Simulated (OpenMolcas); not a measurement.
# CHBrF− (SMILES F[CH-]Br) at FNO-MP2/def-SVP (RICD fitting, electric field 0.005 a.u., field axis x, virtual fraction 0.8)

Aim: the energy difference between two shapes of CHBrF− at FNO-MP2/def-SVP (RICD fitting, electric field 0.005 a.u., field axis x, virtual fraction 0.8), from 2 runs. 

Program for the calculation: OpenMolcas 26.06.

4 further runs of the same task are left out: 4 set aside as unsound or not needed.

## Step 1: The system as given

CHBrF− has 4 atoms, charge -1, and is taken as a singlet. As SMILES, `F[CH-]Br`. Geometry: relaxed at GFN2-xTB.

Bond lengths: F1–C2 1.430 Å, C2–Br3 2.064 Å, C2–H4 1.125 Å. Angles: F1–C2–Br3 104.4°, F1–C2–H4 101.8°, Br3–C2–H4 99.7°.

## Step 2: The energy at FNO-MP2/def-SVP (RICD fitting, electric field 0.005 a.u., field axis x, virtual fraction 0.8)

calc.input

```
&GATEWAY
XBAS
F.def-SVP
C.def-SVP
Br.def-SVP
H.def-SVP
End of Basis
ZMAT
F1
C2 1 1.430311
Br3 2 2.063688 1 104.41774
H4 2 1.125324 1 101.7779 3 103.35385
End of ZMAT
RICD
aCD
&SEWARD
&FFPT
Dipole
X -0.005
&SCF
Charge
-1
PrOrbitals
1 1
&MBPT2
FNOMP2
0.8
DoMP2
Frozen
11
```

Run with:

```
export MOLCAS_MEM=1860
pymolcas calc.input > calc.log
```

The program printed:

```text
--- Start Module: gateway ---
[...]
--- Stop Module: gateway /rc=_RC_ALL_IS_WELL_ ---
[...]
      Basis functions           65
[...]
--- Start Module: scf ---
[...]
       Convergence after  15 Iterations
[...]
::    Total SCF energy                              -2709.8098333125
[...]
      Total spin, S                                     0.0000000000
[...]
      Total electronic charge=   52.000000
      Total            charge=   -1.000000
[...]
      Dipole Moment (debye):
      Origin of the operator (angstrom)=    1.4197    0.0097    1.5530
                   X=  3.2781E+00               Y=  1.1756E+00               Z=  9.1923E-01           Total=  3.6018E+00
      Center of Charge (angstrom)
[...]
--- Stop Module: scf /rc=_RC_ALL_IS_WELL_ ---
[...]
--- Start Module: mbpt2 ---
[...]
WARNING!
Default frozen orbitals as non valence orbitals is overwritten by user input.
Default values:  16
[...]
       Reference weight ( Cref**2 )         =        0.87396
::    Total MBPT2 energy                            -2710.3399100135
[...]
--- Stop Module: mbpt2 /rc=_RC_ALL_IS_WELL_ ---
[...]
```

It took 2.5 s on 1 thread of Arm Neoverse V2, shared host.

## Step 3: The distorted shape at the same level

calc.input

```
&GATEWAY
XBAS
F.def-SVP
C.def-SVP
Br.def-SVP
H.def-SVP
End of Basis
ZMAT
F1
C2 1 1.36312
Br3 2 2.065075 1 99.23438
H4 2 1.139487 1 107.58786 3 106.32332
End of ZMAT
RICD
aCD
&SEWARD
&FFPT
Dipole
X -0.005
&SCF
Charge = -1
PrOrbitals = 1 1
&MBPT2
FNOMP2 = 0.8
DoMP2
Frozen = 11
```

Run with:

```
export MOLCAS_MEM=1860
pymolcas calc.input > calc.log
```

The program printed:

```text
--- Start Module: gateway ---
[...]
--- Stop Module: gateway /rc=_RC_ALL_IS_WELL_ ---
[...]
      Basis functions           65
[...]
--- Start Module: scf ---
[...]
       Convergence after  15 Iterations
[...]
::    Total SCF energy                              -2709.8061253786
[...]
      Total spin, S                                     0.0000000000
[...]
      Total electronic charge=   52.000000
      Total            charge=   -1.000000
[...]
      Dipole Moment (debye):
      Origin of the operator (angstrom)=    1.4474    0.0095    1.3686
                   X=  3.0676E+00               Y=  1.1420E+00               Z=  2.5277E-01           Total=  3.2831E+00
      Center of Charge (angstrom)
[...]
--- Stop Module: scf /rc=_RC_ALL_IS_WELL_ ---
[...]
--- Start Module: mbpt2 ---
[...]
WARNING!
Default frozen orbitals as non valence orbitals is overwritten by user input.
Default values:  16
[...]
       Reference weight ( Cref**2 )         =        0.87511
::    Total MBPT2 energy                            -2710.3345551927
[...]
--- Stop Module: mbpt2 /rc=_RC_ALL_IS_WELL_ ---
[...]
```

Run time: 2.5 s. Hardware: 1 thread of Arm Neoverse V2, shared host.

## Step 4: What came out

Level: FNO-MP2/def-SVP (RICD fitting, electric field 0.005 a.u., field axis x, virtual fraction 0.8), 11 core orbitals frozen.

| quantity | value |
| --- | --- |
| first shape: total energy | -2710.33991 Eh |
| first shape: HOMO–LUMO gap (to an unbound level, set by the basis) | 12.82 eV |
| first shape: correlation energy (11 core orbitals frozen) | -530.1 mEh |
| distorted shape: total energy | -2710.33456 Eh |
| distorted shape: HOMO–LUMO gap (to an unbound level, set by the basis) | 12.59 eV |
| distorted shape: correlation energy (11 core orbitals frozen) | -528.4 mEh |
| energy change with the atoms displaced | 0.146 eV |

What this shows: With the atoms displaced the energy rises by 0.15 eV (3.4 kcal/mol). The first shape isn't relaxed at this level, so the change isn't measured from a minimum.
